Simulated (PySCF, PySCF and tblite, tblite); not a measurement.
# C8H7N: telling isomers apart by computed NMR

Can the signals of one isomer of C8H7N be assigned among several candidates?

Programs: PySCF 2.14.0 with density-fitted response routines of our own, and tblite 0.8.0. All values are computed, except where a source is named. Atoms count from 0 throughout.

## (1) The starting structure

16 atoms, charge 0, multiplicity 1; geometry from: MMFF94s geometry. This is the first candidate.

Bonds of the start (Å): C0–C1 1.30, C0–C8 1.44, C0–H9 1.06, C1–C2 1.43, C1–C8 1.43, C2–C3 1.38, C2–C7 1.40, C3–C4 1.38, C3–H10 1.09, C4–H11 1.09, C4–N5 1.35, C6–C7 1.38, C6–H12 1.09, C7–H13 1.08, C8–H14 1.08, C8–H15 1.08, N5–C6 1.35.

## (2) GFN2-xTB relaxation, isomer A, conformer 1

Job settings and geometry (Å):

```
{"job": {"xc": "GFN2-xTB", "basis": "xTB", "kind": "relax"}, "charge": 0, "multiplicity": 1}
C     -2.256900    -1.168900    -0.430900
C     -1.295700    -0.351700    -0.135600
C      0.102800    -0.058300    -0.020700
C      1.053900    -0.984100    -0.407700
C      2.390900    -0.651000    -0.273500
N      2.819500     0.543400     0.175800
C      1.875400     1.437200     0.531500
C      0.520300     1.189700     0.457800
C     -2.623100     0.123400     0.078100
H     -2.592600    -2.110400    -0.788900
H      0.773200    -1.971300    -0.778200
H      3.170800    -1.351500    -0.560000
H      2.242300     2.387800     0.911600
H     -0.191500     1.945700     0.755000
H     -2.989000     0.182300     1.095600
H     -3.007800     0.846700    -0.621400
```

Command:

```console
$ OMP_NUM_THREADS=1 python ens_run.py task.json out
```

One launch serves the whole session.

The program printed:

```text
step      E/eV     max force
  0    -639.56222    3.601
  1    -639.61879    4.031
  2    -639.75319    0.740
  3    -639.77162    0.376
  4    -639.78103    0.304
  5    -639.79233    0.236
  6    -639.79619    0.156
  7    -639.79992    0.124
  8    -639.80101    0.102
  9    -639.80209    0.113
 10    -639.80308    0.084
 11    -639.80379    0.054
 12    -639.80418    0.039
 13    -639.80418    0.039
 14    -639.80434    0.033
 15    -639.80465    0.033
 16    -639.80469    0.037
 17    -639.80476    0.024
 18    -639.80483    0.017
 19    -639.80486    0.020
 20    -639.80490    0.017
 21    -639.80491    0.010
 22    -639.80492    0.009
 23    -639.80493    0.012
 24    -639.80495    0.009
 25    -639.80495    0.005
 26    -639.80495    0.004
```

The energy fell by 0.243 eV, and the atoms moved 0.04 Å (root mean square).

## (3) Shieldings, isomer A, conformer 1: KT2/pcSseg-1 in chloroform

Job settings and geometry (Å):

```
{"job": {"xc": "KT2", "basis": "pcSseg-1", "solvent": "chloroform", "kind": "nmr", "pop": true}, "charge": 0, "multiplicity": 1}
C     -2.254084    -1.193992    -0.439877
C     -1.278741    -0.376722    -0.135099
C      0.107683    -0.065339    -0.030123
C      1.087164    -0.992910    -0.401710
C      2.416285    -0.633854    -0.274689
N      2.818287     0.542452     0.180514
C      1.893272     1.420920     0.531874
C      0.534079     1.176560     0.449655
C     -2.669360     0.145875     0.086806
H     -2.608651    -2.128276    -0.798254
H      0.801695    -1.963031    -0.777507
H      3.206563    -1.320508    -0.549930
H      2.267638     2.368426     0.897817
H     -0.187793     1.921678     0.747214
H     -3.059260     0.225083     1.096324
H     -3.082376     0.882582    -0.594426
```

The program printed:

```text
coarse grid: 14096 points
cycle   1  E = -370.1184137612  dE =  1.481e+00  |g| = 4.569e-01  |ddm| = 4.089e+00
cycle   2  E = -370.0835271751  dE =  3.489e-02  |g| = 6.015e-01  |ddm| = 1.299e+00
cycle   3  E = -370.1739418238  dE = -9.041e-02  |g| = 1.281e-01  |ddm| = 7.828e-01
cycle   4  E = -370.1771886338  dE = -3.247e-03  |g| = 4.870e-02  |ddm| = 1.613e-01
cycle   5  E = -370.1777659567  dE = -5.773e-04  |g| = 1.305e-02  |ddm| = 7.655e-02
cycle   6  E = -370.1778097440  dE = -4.379e-05  |g| = 4.823e-03  |ddm| = 1.701e-02
cycle   7  E = -370.1778146646  dE = -4.921e-06  |g| = 2.090e-03  |ddm| = 6.173e-03
final grid: 138264 points
cycle   8  E = -370.1662689278  dE = -2.870e-04  |g| = 1.415e-02  |ddm| = 1.221e-01
cycle   9  E = -370.1661829437  dE =  8.598e-05  |g| = 2.211e-02  |ddm| = 4.163e-02
cycle  10  E = -370.1663063167  dE = -1.234e-04  |g| = 8.005e-03  |ddm| = 3.288e-02
cycle  11  E = -370.1663236241  dE = -1.731e-05  |g| = 7.278e-04  |ddm| = 9.125e-03
cycle  12  E = -370.1663237214  dE = -9.733e-08  |g| = 3.279e-04  |ddm| = 1.065e-03
cycle  13  E = -370.1663237456  dE = -2.420e-08  |g| = 1.293e-04  |ddm| = 4.869e-04
cycle  14  E = -370.1663237497  dE = -4.053e-09  |g| = 3.290e-05  |ddm| = 1.719e-04
cycle  15  E = -370.1663237500  dE = -3.017e-10  |g| = 6.355e-06  |ddm| = 4.045e-05
converged SCF energy = -370.1663237500

GIAO shielding tensors (ppm)
atom      isotropic    diamagn.    paramagn.     s11        s22        s33       span
  0 C       74.187     256.451    -182.263    -37.052     77.508    182.106    219.157
  1 C       68.542     246.844    -178.302    -49.732     96.723    158.636    208.369
  2 C       56.086     259.545    -203.460    -36.567     26.743    178.080    214.647
  3 C       65.958     251.748    -185.791    -32.177     63.021    167.030    199.207
  4 C       41.644     251.332    -209.688    -55.970     38.204    142.699    198.669
  5 N      -58.568     333.615    -392.183   -335.310   -138.244    297.850    633.160
  6 C       39.833     251.221    -211.388    -59.939     37.080    142.358    202.297
  7 C       66.201     252.508    -186.308    -23.319     55.354    166.567    189.886
  8 C      177.080     252.524     -75.443    142.207    148.418    240.616     98.409
  9 H       23.887      33.732      -9.845     21.526     23.722     26.413      4.887
 10 H       23.999      33.283      -9.284     20.550     22.985     28.463      7.913
 11 H       22.903      28.676      -5.773     18.889     23.125     26.694      7.805
 12 H       22.773      28.872      -6.099     18.862     22.866     26.591      7.730
 13 H       24.307      33.333      -9.026     21.051     23.506     28.364      7.313
 14 H       30.256      30.131       0.125     25.369     26.700     38.698     13.329
 15 H       30.252      30.120       0.132     25.366     26.696     38.695     13.329
```

It took 15 s on 1 thread of AMD EPYC 9R05, shared host.

Key values: HOMO -5.90 eV, LUMO -2.53 eV; dipole 2.66 D.

The fields below are evaluated on a grid from the run's orbitals.

Frontier orbitals at KT2/pcSseg-1, with the share of their density that lies nearest to each atom:

| orbital | energy (eV) | lies on |
| --- | --- | --- |
| HOMO | -5.90 | C0 29 %; C1 21 %; H14, H15 about 9 % each |
| LUMO | -2.53 | C0 20 %; N5 16 %; C2 16 % |

ELF in a plane through or near 14 of the atoms.

Values, 10 rows by 14 columns:
```
0.00 0.00 0.00 0.00 0.00 0.00 0.00 0.00 0.00 0.00 0.00 0.00 0.00 0.00
0.00 0.00 0.00 0.01 0.01 0.00 0.00 0.00 0.00 0.00 0.00 0.00 0.00 0.00
0.00 0.00 0.08 0.99 0.96 0.02 0.85 0.99 0.10 0.00 0.01 0.00 0.00 0.00
0.00 0.00 0.01 0.81 0.81 0.63 0.90 0.98 0.03 0.23 0.25 0.09 0.01 0.00
0.00 0.31 0.85 0.75 0.64 0.72 0.59 0.61 0.43 0.86 0.66 0.48 0.05 0.00
0.00 0.28 0.83 0.69 0.74 0.18 0.62 0.20 0.32 0.57 0.85 0.66 0.09 0.00
0.00 0.00 0.06 0.87 0.18 0.75 0.25 0.23 0.32 0.67 0.55 0.73 0.01 0.00
0.00 0.00 0.87 1.00 0.45 0.27 1.00 0.97 0.01 0.31 0.99 0.98 0.03 0.00
0.00 0.00 0.00 0.13 0.00 0.02 0.74 0.37 0.00 0.00 0.07 0.02 0.00 0.00
0.00 0.00 0.00 0.00 0.00 0.00 0.00 0.00 0.00 0.00 0.00 0.00 0.00 0.00
```
The map spans 11.1 Å across and 9.6 Å up, centred on the molecule. Atoms in the plane (x, y in Å): C0 (2.4, -0.9), C1 (1.3, -0.2), C2 (-0.1, -0.1), C3 (-0.9, -1.2), C4 (-2.3, -1.0), N5 (-2.9, 0.2), C6 (-2.1, 1.2), C7 (-0.7, 1.2), C8 (2.6, 0.6), H9 (2.9, -1.9), H10 (-0.5, -2.2), H11 (-3.0, -1.9), H12 (-2.6, 2.2), H13 (-0.1, 2.1).

log10 of the density (e/Å³) in the same plane.

Ten even steps from ' ' (-4.0) to '@' (1.8):
```
                                                        
                                                        
          ....::::..............                        
        ..::--------::::------::....                    
      ..::==++++++++====++++++==--::::::::::....        
      ..--==**##****++++******++--------------::..      
    ..::--==**######****####**++======++++++==--::..    
    ::--==++**##@@%%####@@##**++==++++******++==--::..  
  ..--==++**########**######**********##@@##**==--::..  
  ::--==++##%%%%##**++**######**########%%##**==--::..  
  ..--==++**######******##@@####%%@@######**++==--::..  
  ..::--==++**##%%##########******####%%##**++==--::..  
    ::--==++**##%%####@@##**++++++****####**++==::::    
    ..::==++####******####**++====++****####++==::..    
    ..::==++****++++++**##**++==----==++**++++--::..    
    ....--========--==++++++==--::::--========::..      
        ..::::::::::::--------::......::::::::..        
            ..........::::::....        ....            
                                                        
                                                        
```
The map spans 11.1 Å across and 9.6 Å up, centred on the molecule. Atoms in the plane (x, y in Å): C0 (2.4, -0.9), C1 (1.3, -0.2), C2 (-0.1, -0.1), C3 (-0.9, -1.2), C4 (-2.3, -1.0), N5 (-2.9, 0.2), C6 (-2.1, 1.2), C7 (-0.7, 1.2), C8 (2.6, 0.6), H9 (2.9, -1.9), H10 (-0.5, -2.2), H11 (-3.0, -1.9), H12 (-2.6, 2.2), H13 (-0.1, 2.1).

On the surface of density 0.002 e/bohr³ the electrostatic potential runs from -1.84 V near N5 to 1.39 V near H9.

## (4) Single-point energy, isomer A, conformer 1: PBE0/def2-SVP in chloroform

Changed since step 3:

```diff
@@ -1,2 +1,2 @@
-{"job": {"xc": "KT2", "basis": "pcSseg-1", "solvent": "chloroform", "kind": "nmr", "pop": true}, "charge": 0, "multiplicity": 1}
+{"job": {"xc": "PBE0", "basis": "def2-SVP", "solvent": "chloroform", "kind": "sp"}, "charge": 0, "multiplicity": 1}
 C     -2.254084    -1.193992    -0.439877
```

The program printed:

```text
coarse grid: 14096 points
cycle   1  E = -362.9551241703  dE =  1.708e+00  |g| = 3.242e-01  |ddm| = 4.670e+00
cycle   2  E = -362.9578137683  dE = -2.690e-03  |g| = 3.367e-01  |ddm| = 7.761e-01
cycle   3  E = -362.9834785682  dE = -2.566e-02  |g| = 7.395e-02  |ddm| = 3.561e-01
cycle   4  E = -362.9844507741  dE = -9.722e-04  |g| = 3.472e-02  |ddm| = 9.949e-02
cycle   5  E = -362.9847452107  dE = -2.944e-04  |g| = 9.463e-03  |ddm| = 4.627e-02
cycle   6  E = -362.9847665830  dE = -2.137e-05  |g| = 3.073e-03  |ddm| = 1.253e-02
cycle   7  E = -362.9847687433  dE = -2.160e-06  |g| = 9.819e-04  |ddm| = 3.703e-03
final grid: 138264 points
cycle   8  E = -363.0360902615  dE = -3.198e-05  |g| = 6.472e-03  |ddm| = 3.599e-02
cycle   9  E = -363.0360917776  dE = -1.516e-06  |g| = 6.302e-03  |ddm| = 1.396e-02
cycle  10  E = -363.0361016370  dE = -9.859e-06  |g| = 1.130e-03  |ddm| = 6.681e-03
cycle  11  E = -363.0361019502  dE = -3.132e-07  |g| = 2.724e-04  |ddm| = 1.461e-03
cycle  12  E = -363.0361019678  dE = -1.762e-08  |g| = 8.533e-05  |ddm| = 3.559e-04
cycle  13  E = -363.0361019696  dE = -1.752e-09  |g| = 1.757e-05  |ddm| = 9.692e-05
cycle  14  E = -363.0361019696  dE = -7.969e-11  |g| = 5.774e-06  |ddm| = 2.685e-05
converged SCF energy = -363.0361019696
```

Run time: 4.9 s. Hardware: 1 thread of AMD EPYC 9R05, shared host.

This run: HOMO -6.85 eV, LUMO -1.65 eV; dipole 2.55 D.

## (5) Averages, isomer A: properties at KT2/pcSseg-1 in chloroform

Job settings and geometry (Å):

```
{"job": {"study": "conf", "smiles": "C1=C(c2ccncc2)C1", "search": {"seed": 6063, "n_embed": 60, "ff_keep": 14, "window": 2.5, "nmax": 4, "temps": [250, 298.15, 350], "t_ref": 298.15, "order": 0.001}, "level": {"nmr": {"xc": "KT2", "basis": "pcSseg-1", "solvent": "chloroform"}, "sp": {"xc": "PBE0", "basis": "def2-SVP", "solvent": "chloroform"}}, "kind": "conf"}, "charge": 0, "multiplicity": 1}
C     -2.254084    -1.193992    -0.439877
C     -1.278741    -0.376722    -0.135099
C      0.107683    -0.065339    -0.030123
C      1.087164    -0.992910    -0.401710
C      2.416285    -0.633854    -0.274689
N      2.818287     0.542452     0.180514
C      1.893272     1.420920     0.531874
C      0.534079     1.176560     0.449655
C     -2.669360     0.145875     0.086806
H     -2.608651    -2.128276    -0.798254
H      0.801695    -1.963031    -0.777507
H      3.206563    -1.320508    -0.549930
H      2.267638     2.368426     0.897817
H     -0.187793     1.921678     0.747214
H     -3.059260     0.225083     1.096324
H     -3.082376     0.882582    -0.594426
```

The program printed:

```text
conformer  sym    E(xTB)   E(DFT)   G(298.15 K)  weight  dipole/D
    1     Cs      0.000    0.000    0.000   1.0000    2.549

mean shielding (ppm) by class
class atoms           250 K   298.15 K      350 K
  0 C  0             74.187     74.187     74.187
  1 C  1             68.542     68.542     68.542
  2 C  2             56.086     56.086     56.086
  3 C  3,7           66.079     66.079     66.079
  4 C  4,6           40.738     40.738     40.738
  5 N  5            -58.568    -58.568    -58.568
  6 C  8             177.08     177.08     177.08
  7 H  9             23.887     23.887     23.887
  8 H  10,13         24.153     24.153     24.153
  9 H  11,12         22.838     22.838     22.838
 10 H  14,15         30.254     30.254     30.254
```

The search (ETKDG and KDG, MMFF94s, GFN2-xTB) embedded 60 structures, kept 2 distinct ones after the force field and 1 after xTB; 1 was carried on (window 2.5 kcal/mol at the search's own energies). Energies: PBE0/def2-SVP in chloroform with D3(BJ).

The conformers at 298 K:

| no. | group | mirror pair | ΔE xTB | ΔE DFT | ΔG | weight (%) | μ (D) | C8–C1–C2–C3 (°) | A, B, C (GHz) |
| --- | --- | --- | --- | --- | --- | --- | --- | --- | --- |
| 1 | Cs | no | 0.00 | 0.00 | 0.00 | 100.0 | 2.55 | 180 | 4.86, 1.11, 0.91 |

Energies in kcal/mol. ΔG holds xTB vibrations and rotation, symmetry numbers and mirror pairs.

Shifts against references run at the same level ($^{1}$H TMS 31.60, $^{13}$C TMS 186.2 ppm of shielding), by class of atoms, at 298 K:

| atoms | environment | average |
| --- | --- | --- |
| C4, C6 | aromatic CH next to a ring nitrogen | 145.5 |
| C2 | substituted aromatic carbon | 130.1 |
| C3, C7 | aromatic CH | 120.1 |
| C1 | fully substituted alkene carbon | 117.7 |
| C0 | alkene CH | 112.0 |
| C8 | three-membered-ring carbon | 9.1 |
| H11, H12 | hydrogen on an aromatic CH next to a ring nitrogen | 8.77 |
| H9 | hydrogen on an alkene CH | 7.72 |
| H10, H13 | hydrogen on an aromatic CH | 7.45 |
| H14, H15 | hydrogen on a three-membered-ring carbon | 1.35 |
| N5 | pyridine-type ring nitrogen | -58.6 (σ) |

Effective distances for nuclear Overhauser effects, ⟨r⁻⁶⟩^(−1/6) over all pairs of two classes (Å): H10···H11 2.80; H9···H14 3.05; H10···H14 3.70; H9···H10 3.77.

## (6) GFN2-xTB relaxation, isomer B, conformer 1

Job settings and geometry (Å):

```
{"job": {"xc": "GFN2-xTB", "basis": "xTB", "kind": "relax"}, "charge": 0, "multiplicity": 1}
C      2.488900     0.627300     0.312300
C      2.459100    -0.112100    -0.762500
C      1.611600    -0.509400     0.331100
C      0.116500    -0.282000     0.190600
C     -0.492400     0.750600    -0.515000
C     -1.884700     0.873400    -0.588800
C     -2.649900    -0.055900     0.076700
N     -2.125800    -1.075200     0.793000
C     -0.773400    -1.166900     0.827600
H      2.852600     1.473800     0.838200
H      2.814600    -0.324400    -1.733700
H      1.948100    -1.352700     0.915200
H      0.114500     1.485900    -1.035600
H     -2.339500     1.678700    -1.146700
H     -3.738400     0.000100     0.063900
H     -0.409500    -2.002300     1.422200
```

The program printed:

```text
step      E/eV     max force
  0    -639.28368    3.807
  1    -639.49817    1.907
  2    -639.51963    2.334
  3    -639.56346    0.661
  4    -639.57859    0.576
  5    -639.60221    0.494
  6    -639.60846    0.230
  7    -639.61317    0.159
  8    -639.61552    0.180
  9    -639.61682    0.097
 10    -639.61729    0.046
 11    -639.61761    0.051
 12    -639.61788    0.061
 13    -639.61808    0.037
 14    -639.61808    0.037
 15    -639.61814    0.041
 16    -639.61820    0.021
 17    -639.61824    0.017
 18    -639.61831    0.029
 19    -639.61839    0.032
 20    -639.61847    0.025
 21    -639.61855    0.025
 22    -639.61865    0.029
 23    -639.61875    0.038
 24    -639.61884    0.027
 25    -639.61889    0.015
 26    -639.61894    0.017
 27    -639.61898    0.017
 28    -639.61901    0.013
 29    -639.61903    0.010
 30    -639.61904    0.009
 31    -639.61906    0.011
 32    -639.61906    0.007
 33    -639.61907    0.005
 34    -639.61907    0.005
 35    -639.61907    0.006
 36    -639.61908    0.004
```

Gain 0.335 eV; displacement 0.05 Å root mean square.

## (7) Shieldings, isomer B, conformer 1: KT2/pcSseg-1 in chloroform

Job settings and geometry (Å):

```
{"job": {"xc": "KT2", "basis": "pcSseg-1", "solvent": "chloroform", "kind": "nmr", "pop": false}, "charge": 0, "multiplicity": 1}
C      2.492217     0.672800     0.279112
C      2.474200    -0.069647    -0.782052
C      1.550444    -0.505954     0.329298
C      0.091426    -0.308963     0.215125
C     -0.464612     0.740223    -0.513452
C     -1.840506     0.866299    -0.579100
C     -2.621791    -0.065585     0.088205
N     -2.111188    -1.067286     0.783593
C     -0.798199    -1.180895     0.842500
H      2.842392     1.511860     0.826712
H      2.797306    -0.301380    -1.766118
H      1.828440    -1.369778     0.929342
H      0.179940     1.445573    -1.020794
H     -2.297546     1.670277    -1.135813
H     -3.702300    -0.012095     0.067971
H     -0.427822    -2.016505     1.424062
```

The program printed:

```text
coarse grid: 14096 points
cycle   1  E = -370.1108792724  dE =  1.476e+00  |g| = 4.604e-01  |ddm| = 4.039e+00
cycle   2  E = -370.0769530298  dE =  3.393e-02  |g| = 5.981e-01  |ddm| = 1.427e+00
cycle   3  E = -370.1694791680  dE = -9.253e-02  |g| = 1.048e-01  |ddm| = 8.694e-01
cycle   4  E = -370.1716986823  dE = -2.220e-03  |g| = 3.705e-02  |ddm| = 1.051e-01
cycle   5  E = -370.1719864225  dE = -2.877e-04  |g| = 9.641e-03  |ddm| = 5.139e-02
cycle   6  E = -370.1720006216  dE = -1.420e-05  |g| = 6.384e-03  |ddm| = 1.780e-02
cycle   7  E = -370.1720121165  dE = -1.149e-05  |g| = 5.297e-04  |ddm| = 6.886e-03
cycle   8  E = -370.1720121590  dE = -4.254e-08  |g| = 3.531e-04  |ddm| = 8.581e-04
final grid: 138264 points
cycle   9  E = -370.1618761751  dE = -3.108e-04  |g| = 1.287e-02  |ddm| = 1.176e-01
cycle  10  E = -370.1618590218  dE =  1.715e-05  |g| = 1.482e-02  |ddm| = 3.182e-02
cycle  11  E = -370.1619190839  dE = -6.006e-05  |g| = 2.101e-03  |ddm| = 2.052e-02
cycle  12  E = -370.1619199004  dE = -8.165e-07  |g| = 1.116e-03  |ddm| = 3.787e-03
cycle  13  E = -370.1619202186  dE = -3.183e-07  |g| = 2.458e-04  |ddm| = 1.320e-03
cycle  14  E = -370.1619202318  dE = -1.319e-08  |g| = 1.024e-04  |ddm| = 3.140e-04
cycle  15  E = -370.1619202343  dE = -2.510e-09  |g| = 1.275e-05  |ddm| = 1.044e-04
cycle  16  E = -370.1619202344  dE = -2.785e-11  |g| = 6.341e-06  |ddm| = 1.630e-05
converged SCF energy = -370.1619202344

GIAO shielding tensors (ppm)
atom      isotropic    diamagn.    paramagn.     s11        s22        s33       span
  0 C       80.646     255.280    -174.634    -45.429    108.146    179.222    224.651
  1 C       80.689     255.296    -174.607    -45.446    108.276    179.237    224.682
  2 C      165.073     235.711     -70.638    121.684    125.588    247.946    126.263
  3 C       45.393     257.798    -212.405    -35.958      3.458    168.678    204.636
  4 C       59.900     251.181    -191.281    -44.620     36.495    187.825    232.445
  5 C       66.463     255.884    -189.421    -38.812     63.651    174.549    213.362
  6 C       44.102     253.111    -209.008    -51.316     41.723    141.900    193.216
  7 N      -54.118     332.644    -386.762   -317.235   -139.449    294.331    611.566
  8 C       42.891     249.426    -206.535    -52.221     47.950    132.945    185.166
  9 H       24.669      32.785      -8.116     22.002     25.182     26.821      4.819
 10 H       24.670      32.788      -8.118     21.999     25.189     26.822      4.824
 11 H       29.036      30.153      -1.117     21.340     28.104     37.664     16.324
 12 H       24.280      32.799      -8.520     20.427     22.033     30.379      9.952
 13 H       24.357      30.698      -6.340     21.527     23.920     27.626      6.099
 14 H       23.156      28.544      -5.388     19.155     23.915     26.399      7.244
 15 H       22.911      31.325      -8.414     19.167     22.083     27.483      8.315
```

Wall time 11 s (1 thread of AMD EPYC 9R05, shared host).

Key values: HOMO -5.99 eV, LUMO -1.71 eV; dipole 3.75 D.

## (8) Single-point energy, isomer B, conformer 1: PBE0/def2-SVP in chloroform

Changed since step 7:

```diff
@@ -1,2 +1,2 @@
-{"job": {"xc": "KT2", "basis": "pcSseg-1", "solvent": "chloroform", "kind": "nmr", "pop": false}, "charge": 0, "multiplicity": 1}
+{"job": {"xc": "PBE0", "basis": "def2-SVP", "solvent": "chloroform", "kind": "sp"}, "charge": 0, "multiplicity": 1}
 C      2.492217     0.672800     0.279112
```

The program printed:

```text
coarse grid: 14096 points
cycle   1  E = -362.9476468143  dE =  1.700e+00  |g| = 3.224e-01  |ddm| = 4.745e+00
cycle   2  E = -362.9540215490  dE = -6.375e-03  |g| = 3.113e-01  |ddm| = 8.150e-01
cycle   3  E = -362.9768405833  dE = -2.282e-02  |g| = 6.454e-02  |ddm| = 3.702e-01
cycle   4  E = -362.9775770079  dE = -7.364e-04  |g| = 2.737e-02  |ddm| = 7.052e-02
cycle   5  E = -362.9777376202  dE = -1.606e-04  |g| = 7.379e-03  |ddm| = 3.494e-02
cycle   6  E = -362.9777500288  dE = -1.241e-05  |g| = 3.003e-03  |ddm| = 1.221e-02
cycle   7  E = -362.9777524343  dE = -2.405e-06  |g| = 2.535e-04  |ddm| = 3.277e-03
final grid: 138264 points
cycle   8  E = -363.0299869658  dE = -3.745e-05  |g| = 6.484e-03  |ddm| = 3.943e-02
cycle   9  E = -363.0299887955  dE = -1.830e-06  |g| = 6.224e-03  |ddm| = 1.529e-02
cycle  10  E = -363.0299986979  dE = -9.902e-06  |g| = 9.197e-04  |ddm| = 7.265e-03
cycle  11  E = -363.0299988793  dE = -1.814e-07  |g| = 2.497e-04  |ddm| = 1.035e-03
cycle  12  E = -363.0299988920  dE = -1.274e-08  |g| = 7.183e-05  |ddm| = 3.324e-04
cycle  13  E = -363.0299988932  dE = -1.203e-09  |g| = 2.535e-05  |ddm| = 1.058e-04
cycle  14  E = -363.0299988934  dE = -1.738e-10  |g| = 3.994e-06  |ddm| = 3.147e-05
converged SCF energy = -363.0299988934
```

Run time: 4.8 s. Hardware: 1 thread of AMD EPYC 9R05, shared host.

This run: HOMO -6.94 eV, LUMO -0.67 eV; dipole 3.72 D.

[end of part 1 of 4]
